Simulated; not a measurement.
# ZrSi6: a trial structure relaxed

Where does this trial cell of ZrSi6 go when cell and atoms are let free?

Program: an electronic-structure code. Level of theory: DFT PBE, scalar-relativistic, plane waves, PAW. These are calculated values, not measurements.

## Step 1: The starting structure

The structure is cubic, space group Pm-3m (No. 221). Conventional cell: a = 4.847 Å, b = 4.847 Å, c = 4.847 Å, α = 90.00°, β = 90.00°, γ = 90.00°. Zr (site symmetry m-3m) has 24 Si at 3.52 Å as nearest neighbours. Around Si (site symmetry 4mm) lie 1 Si at 1.60 Å.

As a file:

```cif
data_structure
_symmetry_space_group_name_H-M 'P 1'
_symmetry_Int_Tables_number 1
_cell_length_a 4.8470
_cell_length_b 4.8470
_cell_length_c 4.8470
_cell_angle_alpha 90.000
_cell_angle_beta 90.000
_cell_angle_gamma 90.000
_cell_volume 113.87
loop_
_atom_site_label
_atom_site_type_symbol
_atom_site_fract_x
_atom_site_fract_y
_atom_site_fract_z
_atom_site_occupancy
Zr1 Zr 0.00000 0.00000 0.00000 1
Si1 Si 0.83484 0.50000 0.50000 1
Si2 Si 0.16516 0.50000 0.50000 1
Si3 Si 0.50000 0.83484 0.50000 1
Si4 Si 0.50000 0.16516 0.50000 1
Si5 Si 0.50000 0.50000 0.83484 1
Si6 Si 0.50000 0.50000 0.16516 1
```

The cell is invented: random cell by space group and Wyckoff sites (Pm-3m, No. 221). The dimensions are guesses.

## Step 2: Probe: one point on a coarse mesh

input.yaml reads:

```yaml
crystal:
  lattice:
    - [4.84701607, 0.0, 0.0]
    - [0.0, 4.84701607, 0.0]
    - [0.0, 0.0, 4.84701607]
  atoms:
    - { symbol: Zr, position: [0.0, 0.0, 0.0] }
    - { symbol: Si, position: [0.83484036, 0.5, 0.5] }
    - { symbol: Si, position: [0.16515964, 0.5, 0.5] }
    - { symbol: Si, position: [0.5, 0.83484036, 0.5] }
    - { symbol: Si, position: [0.5, 0.16515964, 0.5] }
    - { symbol: Si, position: [0.5, 0.5, 0.83484036] }
    - { symbol: Si, position: [0.5, 0.5, 0.16515964] }
basis:
  ecutwfc: 420
kpoints:
  mp_grid: { grid: [4, 4, 4] }
hamiltonian:
  xc: pbe
scf:
  occupations: { method: gaussian, width: 0.1 }
  lower_state_search: "off"
output:
  forces: true
  stress: true
  eigenvalues: true
```

Command:

```bash
$ dft run input.yaml --threads 1 --pin off --max-ram 2048MiB --backend cpu --events-out ev --progress --plain --runs-dir out
```

Output, shortened:

```text
[...]
SCF converged after 7 iterations
Free energy (F): -7971.667352 eV
[...]
E sigma→0 (E₀):  -7971.656448 eV
Entropy (-TS):   -0.021808 eV (-3.115 meV/atom)
Fermi energy:    10.706456 eV
[...]
--- Forces (eV/Å), atoms counted from 1 ---
  atom   1  Zr    -0.00000000     0.00000000     0.00000000
  atom   2  Si   -24.96624943     0.00000000     0.00000000
  atom   3  Si    24.96624943    -0.00000000     0.00000000
  atom   4  Si    -0.00000000   -24.96624943     0.00000000
  atom   5  Si     0.00000000    24.96624943     0.00000000
  atom   6  Si    -0.00000000     0.00000000   -24.96624943
  atom   7  Si    -0.00000000     0.00000000    24.96624943
[...]
--- Stress (GPa, compression-positive) ---
       77.505956       0.000000       0.000000
        0.000000      77.505956       0.000000
        0.000000       0.000000      77.505956
  P = ⅓ Tr σ = 77.5060 GPa (775.060 kbar)
--- Band table (eV; the first three rows and the last of 10) ---
  k-point 0: bands = ["-39.6128", "-17.5558", "-17.5558", "-17.5558", "-4.7640", "0.9757", "0.9757", "2.2623", "2.2623", "2.2623", "2.9466", "8.2108", "8.2108", "8.2108", "8.8299", "8.8299", "8.8299", "10.3561", "10.3561", "10.5656", "10.5656", "10.5656", "10.6862", "11.7402", "11.7402"]
[...]
```

Run time: 2.9 s. Hardware: 1 thread of Arm Neoverse V1, shared host; peak memory 0.35 GiB.

Read-out: pressure 77.5 GPa, largest force 24.97 eV/Å, gap on this mesh none (metal). A cheap, loose relaxation comes first.

## Step 3: Coarse relaxation

Edit input.yaml of step 2 so:

```diff
@@ -26 +26,6 @@
   eigenvalues: true
+relax:
+  adjacent_minimum: "off"
+  f_tol: 0.04
+  max_steps: 70
+  cell: { stress_tol: 0.4 }
```

Command:

```bash
$ dft run input.yaml --threads 1 --pin off --max-ram 2048MiB --backend cpu --events-out ev --progress --plain --runs-dir out
```

Output:

```text
Warning: RAYON_NUM_THREADS=1 ignored (pool sized by the plan → 1); use --threads N
Engine: dft, aarch64-unknown-linux-gnu
Pseudopotentials: kind: paw
Pseudopotential: Zr, paw, valence charge 12, recommended cutoff 420 eV (normal), Zr.paw
Pseudopotential: Si, paw, valence charge 4, recommended cutoff 420 eV (normal), Si.paw
Functional definition: PBE
  parameter kappa = 0.804
  parameter beta = 0.06672455060314922
  exchange = pbe_x(kappa = kappa, mu = beta*pi^2/3)
  correlation = pbe_c(beta = beta)
Crystal: 7 atoms, lattice volume = 113.874 Å³
Basis set: ecut = 420 eV, 2205 PW (Γ), exchange–correlation on 72×72×72 points (8 copies of the dense FFT grid, shifted against one another)
Bands: 25, of which v1, the nominal top of the filled ones, is band 18 counted from 1 (17 counted from 0)
Symmetry: 48 space group operations
Space group: Pm-3m (ITA 221), of the structure as read, at distance tolerance 4.8e-5 Å
k-points: 10 of 64
Non-local potential: Zr, projectors of the file, l = 0: 3, l = 1: 2, l = 2: 2, l = 3: 2
Non-local potential: Si, projectors of the file, l = 0: 2, l = 1: 2, l = 2: 2
PAW form: soft (Blöchl's): semilocal exchange-correlation on the pseudo side does not see the compensation charge
PAW one-centre angular grid: Zr, 590 points (default); XC on 64 Gauss nodes
PAW one-centre angular grid: Si, 110 points (default); XC on 64 Gauss nodes
Initial density: superposition of atomic densities (neutral atoms: chi_scale 0, normalization atom), corrected by the library's trained network
Initial wavefunctions: pseudopotential atomic-orbital guess
Functional: x = pbe(κ = 0.804, μ = 0.2195149727645171), c = pbe(β = 0.06672455060314922)
SCF iter   1: F=—  HF=-7971.704511 eV  |F-HF|=—  |Δ(HF+E_count)|=         —  Δρ=1.09e-2  dr2=2.88e-1  ethr=1.77e-3  ⟨swp⟩=6.5  Hψ=1345  notcnv=0
preconditioner: auto → Kerker (q_TF=auto, 2.252 Å⁻¹)  [metal: Δε(μ)=0.047 eV  Ē_g=7.156 eV  σ=0.100 eV  W_gap=0.26  n_scr=26 (ndim 8)  ℏωp=18.4 eV  f_vac=0.000  D(μ)=5.25/eV (n_scr^D=32)]
SCF iter   2: F=—  HF=-7971.676766 eV  |F-HF|=—  |Δ(HF+E_count)|=   2.77e-2  Δρ=6.14e-3  dr2=7.78e-2  ethr=8.01e-4  ⟨swp⟩=1.1  Hψ=332  notcnv=0
SCF iter   3: F=—  HF=-7971.667234 eV  |F-HF|=—  |Δ(HF+E_count)|=   9.53e-3  Δρ=8.60e-4  dr2=1.38e-3  ethr=2.16e-4  ⟨swp⟩=2.0  Hψ=322  notcnv=0
SCF iter   4: F=—  HF=-7971.667291 eV  |F-HF|=—  |Δ(HF+E_count)|=   5.71e-5  Δρ=1.68e-4  dr2=5.91e-5  ethr=3.82e-6  ⟨swp⟩=2.3  Hψ=348  notcnv=0  defer=2
SCF iter   5: F=—  HF=-7971.667352 eV  |F-HF|=—  |Δ(HF+E_count)|=   6.02e-5  Δρ=3.18e-5  dr2=1.28e-6  ethr=1.64e-7  ⟨swp⟩=2.2  Hψ=372  notcnv=0  defer=2
SCF iter   6: F=—  HF=-7971.667352 eV  |F-HF|=—  |Δ(HF+E_count)|=   1.73e-7  Δρ=9.31e-6  dr2=1.49e-7  ethr=2.78e-10  ⟨swp⟩=9.4  Hψ=1355  notcnv=0
SCF iter   7: F=-7971.667352 eV  HF=-7971.667352 eV  |F-HF|=7.89e-9  |Δ(HF+E_count)|=   4.61e-8  Δρ=2.57e-6  dr2=1.62e-8  ethr=2.78e-10  ⟨swp⟩=4.0  Hψ=784  notcnv=0
SCF 1 converged in 7 iterations: F = -7971.667352 eV  dr2 = 1.62e-8
relax step   1: F+E_penalty+E_count = -7971.66735178 eV  Δ(F+E_penalty+E_count) = +0.000e0 eV  max|allowed force component| = 2.497e1 eV/Å  Δτ_max = 0.0000 Å  P = +77.506 GPa  Ω = 113.874 Å³  (7 SCF iters, dr2 threshold 1.00e-7 eV, accepted)
Crystal: 7 atoms, lattice volume = 131.433 Å³
Basis set: ecut = 420 eV, 2553 PW (Γ), exchange–correlation on 72×72×72 points (8 copies of the dense FFT grid, shifted against one another)
Initial density: handed on by an earlier stage of this run
Initial wavefunctions: those handed on with the density
SCF iter   1: F=—  HF=-7985.915876 eV  |F-HF|=—  |Δ(HF+E_count)|=         —  Δρ=4.32e-2  dr2=7.63e0  ethr=3.10e-3  ⟨swp⟩=7.2  Hψ=1236  notcnv=0
preconditioner: auto → Kerker (q_TF=auto, 2.199 Å⁻¹)  [metal: Δε(μ)=0.076 eV  Ē_g=6.625 eV  σ=0.100 eV  W_gap=0.40  n_scr=26 (ndim 8)  ℏωp=17.1 eV  f_vac=0.000  D(μ)=6.65/eV (n_scr^D=56)]
SCF iter   2: F=—  HF=-7985.139537 eV  |F-HF|=—  |Δ(HF+E_count)|=   7.76e-1  Δρ=2.04e-2  dr2=1.53e0  ethr=3.10e-3  ⟨swp⟩=2.1  Hψ=373  notcnv=0  defer=5
preconditioner: auto → Resta (q_TF=auto, 2.199 Å⁻¹)  ε∞=7.6  [insulator: Δε(μ)=0.147 eV  Ē_g=6.678 eV  σ=0.100 eV  W_gap=0.54  n_scr=26 (ndim 8)  ℏωp=17.1 eV  f_vac=0.000  D(μ)=8.22/eV (n_scr^D=80)  ε∞_Penn≈7.6]
SCF iter   3: F=—  HF=-7984.931335 eV  |F-HF|=—  |Δ(HF+E_count)|=   2.08e-1  Δρ=2.85e-3  dr2=1.13e-2  ethr=3.10e-3  ⟨swp⟩=2.3  Hψ=408  notcnv=0  defer=5
SCF iter   4: F=—  HF=-7984.933373 eV  |F-HF|=—  |Δ(HF+E_count)|=   2.04e-3  Δρ=9.15e-4  dr2=1.04e-3  ethr=3.13e-5  ⟨swp⟩=1.8  Hψ=381  notcnv=0  defer=5
SCF iter   5: F=—  HF=-7984.933683 eV  |F-HF|=—  |Δ(HF+E_count)|=   3.09e-4  Δρ=1.66e-4  dr2=5.05e-5  ethr=2.90e-6  ⟨swp⟩=2.0  Hψ=345  notcnv=0  defer=5
SCF iter   6: F=—  HF=-7984.933620 eV  |F-HF|=—  |Δ(HF+E_count)|=   6.30e-5  Δρ=7.43e-5  dr2=1.58e-5  ethr=1.40e-7  ⟨swp⟩=2.0  Hψ=375  notcnv=0  defer=5
SCF iter   7: F=-7984.933620 eV  HF=-7984.933620 eV  |F-HF|=2.78e-8  |Δ(HF+E_count)|=   5.85e-7  Δρ=1.07e-5  dr2=2.20e-7  ethr=1.94e-9  ⟨swp⟩=8.3  Hψ=1253  notcnv=0
SCF 2 converged in 7 iterations: F = -7984.933620 eV  dr2 = 2.20e-7
relax step   2: F+E_penalty+E_count = -7984.93362014 eV  Δ(F+E_penalty+E_count) = -1.327e1 eV  max|allowed force component| = 5.253e0 eV/Å  Δτ_max = 0.0930 Å  P = +30.687 GPa  Ω = 131.433 Å³  energy of the carried Pulay correction = -3.810e-3 eV  (7 SCF iters, dr2 threshold 7.00e-7 eV, accepted)
Crystal: 7 atoms, lattice volume = 144.234 Å³
Basis set: ecut = 420 eV, 2801 PW (Γ), exchange–correlation on 72×72×72 points (8 copies of the dense FFT grid, shifted against one another)
SCF iter   1: F=—  HF=-7987.570472 eV  |F-HF|=—  |Δ(HF+E_count)|=         —  Δρ=1.54e-2  dr2=1.20e0  ethr=3.10e-3  ⟨swp⟩=6.4  Hψ=1089  notcnv=0
preconditioner: auto → Kerker (q_TF=auto, 2.165 Å⁻¹)  [metal: Δε(μ)=0.110 eV  Ē_g=6.380 eV  σ=0.100 eV  W_gap=0.45  n_scr=26 (ndim 8)  ℏωp=16.4 eV  f_vac=0.000  D(μ)=6.22/eV (n_scr^D=56)]
SCF iter   2: F=—  HF=-7987.457130 eV  |F-HF|=—  |Δ(HF+E_count)|=   1.13e-1  Δρ=7.39e-3  dr2=2.27e-1  ethr=3.10e-3  ⟨swp⟩=1.0  Hψ=330  notcnv=0
SCF iter   3: F=—  HF=-7987.427046 eV  |F-HF|=—  |Δ(HF+E_count)|=   3.01e-2  Δρ=1.80e-3  dr2=1.12e-2  ethr=6.29e-4  ⟨swp⟩=2.0  Hψ=309  notcnv=0
SCF iter   4: F=—  HF=-7987.427175 eV  |F-HF|=—  |Δ(HF+E_count)|=   1.29e-4  Δρ=6.79e-4  dr2=2.64e-3  ethr=3.11e-5  ⟨swp⟩=2.2  Hψ=348  notcnv=0
SCF iter   5: F=—  HF=-7987.427005 eV  |F-HF|=—  |Δ(HF+E_count)|=   1.71e-4  Δρ=1.30e-4  dr2=5.20e-5  ethr=7.34e-6  ⟨swp⟩=1.2  Hψ=247  notcnv=0
SCF iter   6: F=—  HF=-7987.427247 eV  |F-HF|=—  |Δ(HF+E_count)|=   2.42e-4  Δρ=5.69e-5  dr2=1.16e-5  ethr=1.45e-7  ⟨swp⟩=2.4  Hψ=392  notcnv=0  defer=3
SCF iter   7: F=-7987.427247 eV  HF=-7987.427247 eV  |F-HF|=1.33e-7  |Δ(HF+E_count)|=   6.07e-9  Δρ=1.08e-5  dr2=3.61e-7  ethr=1.94e-9  ⟨swp⟩=7.0  Hψ=1118  notcnv=0
SCF 3 converged in 7 iterations: F = -7987.427247 eV  dr2 = 3.61e-7
relax step   3: F+E_penalty+E_count = -7987.42724729 eV  Δ(F+E_penalty+E_count) = -2.494e0 eV  max|allowed force component| = 1.819e0 eV/Å  Δτ_max = 0.0302 Å  P = +16.904 GPa  Ω = 144.234 Å³  energy of the carried Pulay correction = -6.264e-3 eV  (7 SCF iters, dr2 threshold 7.00e-7 eV, accepted)
[... 12 lines left out ...]
relax step   4: F+E_penalty+E_count = -7988.84797100 eV  Δ(F+E_penalty+E_count) = -1.421e0 eV  max|allowed force component| = 4.787e-2 eV/Å  Δτ_max = 0.0261 Å  P = +7.580 GPa  Ω = 160.854 Å³  energy of the carried Pulay correction = -9.115e-3 eV  (7 SCF iters, dr2 threshold 7.00e-7 eV, accepted)
[... 12 lines left out ...]
relax step   5: F+E_penalty+E_count = -7989.24508402 eV  Δ(F+E_penalty+E_count) = -3.971e-1 eV  max|allowed force component| = 3.230e-1 eV/Å  Δτ_max = 0.0000 Å  P = -0.246 GPa  Ω = 180.376 Å³  energy of the carried Pulay correction = -1.206e-2 eV  (8 SCF iters, dr2 threshold 7.00e-7 eV, accepted)
[... 13 lines left out ...]
relax step   6: F+E_penalty+E_count = -7989.25106321 eV  Δ(F+E_penalty+E_count) = -5.979e-3 eV  max|allowed force component| = 1.499e-1 eV/Å  Δτ_max = 0.0033 Å  P = -0.043 GPa  Ω = 179.832 Å³  energy of the carried Pulay correction = -1.199e-2 eV  (6 SCF iters, dr2 threshold 7.00e-7 eV, accepted)
[... 12 lines left out ...]
relax step   7: F+E_penalty+E_count = -7989.25259563 eV  Δ(F+E_penalty+E_count) = -1.532e-3 eV  max|allowed force component| = 1.399e-3 eV/Å  Δτ_max = 0.0030 Å  P = +0.001 GPa  Ω = 179.838 Å³  energy of the carried Pulay correction = -1.199e-2 eV  (6 SCF iters, dr2 threshold 7.00e-7 eV, accepted)
[... 11 lines left out ...]
relax step   8: F+E_penalty+E_count = -7989.34202690 eV  Δ(F+E_penalty+E_count) = -8.943e-2 eV  max|allowed force component| = 2.608e-3 eV/Å  Δτ_max = 0.0000 Å  P = +0.413 GPa  Ω = 179.838 Å³  stress off target by 4.13e-1 GPa  SCF on the basis re-selected at this cell (its energy is not comparable with the rows above)  (6 SCF iters)
[... 13 lines left out ...]
relax step   9: F+E_penalty+E_count = -7989.34376144 eV  Δ(F+E_penalty+E_count) = -1.735e-3 eV  max|allowed force component| = 8.267e-4 eV/Å  Δτ_max = 0.0004 Å  P = +0.016 GPa  Ω = 181.249 Å³  energy of the carried Pulay correction = -1.463e-4 eV  (6 SCF iters, dr2 threshold 4.27e-7 eV, accepted)
iter 1 solved again at ethr=9.47e-7 eV; its pass at ethr=3.10e-3 eV (dr2=3.41e-4 eV) is discarded
SCF iter   1: F=—  HF=-7989.343972 eV  |F-HF|=—  |Δ(HF+E_count)|=         —  Δρ=8.97e-6  dr2=7.36e-8  ethr=9.47e-7  ⟨swp⟩=3.1  Hψ=1937  notcnv=0
eigensolver tolerance schedule: the retry pair's looser diagonalisation over-reported the residual by 4630.96 of it (diagonalisation noise at an unbounded share of the residual, at the tolerance the schedule requests for it); recorded, not acted on — ethr = c·dr2/N_el stays at c = 1.0e-1
preconditioner: auto → Kerker (q_TF=auto, 2.084 Å⁻¹)  [metal: Δε(μ)=0.027 eV  Ē_g=5.826 eV  σ=0.100 eV  W_gap=0.15  n_scr=26 (ndim 8)  ℏωp=14.6 eV  f_vac=0.000  D(μ)=8.36/eV (n_scr^D=80)]
SCF iter   2: F=—  HF=-7989.343923 eV  |F-HF|=—  |Δ(HF+E_count)|=   4.88e-5  Δρ=3.95e-6  dr2=9.46e-9  ethr=2.05e-10  ⟨swp⟩=3.2  Hψ=571  notcnv=0
iter 3 did not close the SCF: its close was put off for the readings that it lacked (scf_convergence_deferred on its scf_iter line)
SCF iter   3: F=-7989.343923 eV  HF=-7989.343923 eV  |F-HF|=2.10e-8  |Δ(HF+E_count)|=   1.46e-7  Δρ=1.59e-6  dr2=2.94e-9  ethr=2.63e-11  ⟨swp⟩=2.2  Hψ=436  notcnv=0
iter 4 did not close the SCF: its close was put off for the readings that it lacked (scf_convergence_deferred on its scf_iter line)
SCF iter   4: F=-7989.343923 eV  HF=-7989.343923 eV  |F-HF|=5.75e-10  |Δ(HF+E_count)|=   2.09e-8  Δρ=3.50e-7  dr2=4.00e-10  ethr=8.17e-12  ⟨swp⟩=2.5  Hψ=397  notcnv=0
iter 5 did not close the SCF: its close was put off for the readings that it lacked (scf_convergence_deferred on its scf_iter line)
SCF iter   5: F=-7989.343923 eV  HF=-7989.343923 eV  |F-HF|=3.91e-11  |Δ(HF+E_count)|=  5.98e-10  Δρ=1.07e-7  dr2=2.42e-11  ethr=1.11e-12  ⟨swp⟩=2.0  Hψ=330  notcnv=0
SCF iter   6: F=-7989.343923 eV  HF=-7989.343923 eV  |F-HF|=9.09e-13  |Δ(HF+E_count)|=  4.64e-11  Δρ=2.25e-8  dr2=1.56e-12  ethr=1.00e-12  ⟨swp⟩=2.1  Hψ=627  notcnv=0
SCF 10 converged in 6 iterations: F = -7989.343923 eV  dr2 = 1.56e-12
relax step  10: F+E_penalty+E_count = -7989.34392326 eV  Δ(F+E_penalty+E_count) = -1.618e-4 eV  max|allowed force component| = 9.387e-4 eV/Å  Δτ_max = 0.0000 Å  P = +0.015 GPa  Ω = 181.249 Å³  stress off target by 1.54e-2 GPa  SCF on the basis re-selected at this cell (its energy is not comparable with the rows above)  (6 SCF iters)
basis re-selected at this cell: Δ(F+E_penalty+E_count) = -1.618e-4 eV, ΔP = -0.000 GPa vs the last step (what re-selecting the basis moved, of the pressure what is left beyond the Pulay correction that the steps carried, after the strain that the cell walked since its last selection, with what the two solves' SCF thresholds leave and, on support functions, any second-order correction that the steps lacked; it is no measure of the basis error at this ecutwfc). This SCF's stress stands 1.54e-2 GPa from its target on what of the cell is left free (relax.cell.stress_tol is 4.00e-1 GPa) and its largest allowed force component is 9.39e-4 eV/Å (relax.f_tol is 4.00e-2 eV/Å): within both
SCF converged after 6 iterations
Free energy (F): -7989.343923 eV
Harris-Foulkes:  -7989.343923 eV  (|F-HF|=9.09e-13)
Internal energy: -7989.302139 eV  (E = F + TS)
E sigma→0 (E₀):  -7989.323031 eV
Entropy (-TS):   -0.041785 eV (-5.969 meV/atom)
Fermi energy:    5.741901 eV
--- Per-component energies (eV) ---
  E_band       = -210.140963
  E_kinetic    = 565.079877
  E_local      = -1281.607157  (includes V_loc(G=0)·N_el)
  E_nonlocal   = 239.056669
  E_hartree    = 412.044584
  E_xc         = -486.729886
  E_vxc        = -462.949365  (∫ρ·V_xc dr)
  E_paw        = -6029.134897  (= ΣΔE_a)
  E_vpaw       = -93.810235  (= ΣTr[D̂ρ^β])
  E_aug_tail   = 0.000064  (compensation charges beyond the density's cutoff)
  E_ewald      = -1408.011393
  E_smearing   = -0.041785  (= −TS)
  E_closure    = -0.000000  (closes the sum)
  Σ components = -7989.343923   (vs F -7989.343923, Δ=0.00e0)
--- Forces (eV/Å), atoms counted from 1 ---
  atom   1  Zr    -0.00000000    -0.00000000    -0.00000000
  atom   2  Si    -0.00093865    -0.00000000    -0.00000000
  atom   3  Si     0.00093865     0.00000000     0.00000000
  atom   4  Si     0.00000000    -0.00093865    -0.00000000
  atom   5  Si    -0.00000000     0.00093865     0.00000000
  atom   6  Si    -0.00000000     0.00000000    -0.00093865
  atom   7  Si     0.00000000    -0.00000000     0.00093865
  max |Σ_I F_I| component: 1.39e-17 eV/Å
--- Stress (GPa, compression-positive) ---
        0.015387      -0.000000       0.000000
       -0.000000       0.015387      -0.000000
        0.000000      -0.000000       0.015387
  P = ⅓ Tr σ = 0.0154 GPa (0.154 kbar)
--- Band table (eV; the first three rows and the last of 10) ---
  k-point 0: bands = ["-45.0856", "-23.0075", "-23.0075", "-23.0075", "-7.8317", "-2.3198", "-2.3198", "-2.2956", "-2.2956", "-2.2956", "-0.9347", "3.1522", "3.1522", "3.1522", "5.2109", "5.2109", "5.2109", "5.3198", "5.7177", "5.7177", "6.0296", "6.0296", "6.0296", "6.1275", "6.1275"]
  k-point 1: bands = ["-45.0856", "-23.0076", "-23.0074", "-23.0074", "-7.7307", "-3.7285", "-2.3014", "-2.2464", "-2.2464", "-1.4443", "0.2039", "2.5523", "2.5523", "3.2104", "4.4828", "4.5275", "5.2512", "5.2512", "5.8900", "5.9637", "6.2721", "6.2721", "6.4337", "6.9247", "7.0990"]
  k-point 2: bands = ["-45.0856", "-23.0078", "-23.0074", "-23.0074", "-7.6145", "-4.3264", "-2.2826", "-2.1941", "-2.1941", "-1.3378", "1.6737", "2.1435", "2.1435", "3.2739", "4.1795", "4.3688", "4.6530", "5.0655", "5.0655", "5.8005", "6.1266", "6.7911", "6.8889", "6.8889", "7.6438"]
  k-point 9: bands = ["-45.0856", "-23.0078", "-23.0078", "-23.0078", "-7.1187", "-4.1929", "-4.1929", "-4.1929", "1.2518", "1.2518", "1.2518", "1.9781", "1.9781", "1.9781", "4.5006", "4.5006", "5.0558", "5.4101", "5.9586", "5.9586", "5.9586", "6.1682", "6.1682", "7.7805", "7.7805"]
--- Relaxed structure (8 steps of the walk, 8 accepted, 2 SCFs on fresh bases) ---
  F+E_penalty+E_count = -7989.34392326 eV   max|allowed force component| = 9.387e-4 eV/Å   (the final SCF, on the basis selected at the relaxed cell)
  cell:  # Å, volume = 181.2488 Å³
    - [5.659243913182285, 1.0276641812628766e-33, -6.965195860072325e-33]
    - [-1.2834517520018062e-33, 5.659243913182286, -1.0271626370065257e-33]
    - [-8.120753826704667e-33, -1.0271626370065257e-33, 5.659243913182285]
  atoms:
    - { symbol: Zr, position: [-3.3253091606073335e-19, -6.135345190021387e-19, -2.0451150633404746e-19] }
    - { symbol: Si, position: [0.8026444163699809, 0.49999999999999994, 0.5] }
    - { symbol: Si, position: [0.19735558363001915, 0.49999999999999994, 0.5] }
    - { symbol: Si, position: [0.5, 0.8026444163699807, 0.5] }
    - { symbol: Si, position: [0.5, 0.19735558363001918, 0.5] }
    - { symbol: Si, position: [0.5, 0.49999999999999994, 0.8026444163699809] }
    - { symbol: Si, position: [0.5, 0.49999999999999994, 0.1973555836300192] }
```

Wall time 29 s (1 thread of Arm Neoverse V1, shared host); peak memory 0.4 GiB.

Step by step:

| step | energy from step 1 (eV/cell) | largest force component (eV/Å) | pressure (GPa) | volume (Å³) |
| --- | --- | --- | --- | --- |
| 1 | 0.0000 | 24.9662 | 77.51 | 113.87 |
| 2 | -13.2663 | 5.2531 | 30.69 | 131.43 |
| 3 | -15.7599 | 1.8193 | 16.90 | 144.23 |
| 4 | -17.1806 | 0.0479 | 7.58 | 160.85 |
| 5 | -17.5777 | 0.3230 | -0.25 | 180.38 |
| 6 | -17.5837 | 0.1499 | -0.04 | 179.83 |
| 7 | -17.5852 | 0.0014 | 0.00 | 179.84 |
| 8 | -17.6747 | 0.0026 | 0.41 | 179.84 |
| 9 | -17.6764 | 0.0008 | 0.02 | 181.25 |
| 10 | -17.6766 | 0.0009 | 0.02 | 181.25 |

Step 1 is the start. Steps 8, 10 each repeat the geometry before them on a plane-wave basis chosen anew, so the energy can jump there without any move.

|  | before | after | change |
| --- | --- | --- | --- |
| a (Å) | 4.847 | 5.659 | +16.8 % |
| b (Å) | 4.847 | 5.659 | +16.8 % |
| c (Å) | 4.847 | 5.659 | +16.8 % |
| volume (Å³/atom) | 16.27 | 25.89 | +59.2 % |
| shortest distance (Å) | 1.601 | 2.234 | +39.5 % |
| space group (0.01 Å) | Pm-3m | Pm-3m | same |

Forces and stress were held to the start's 48 operations: a distortion of lower symmetry was not tested.

(Continued in part 2 of 3.)
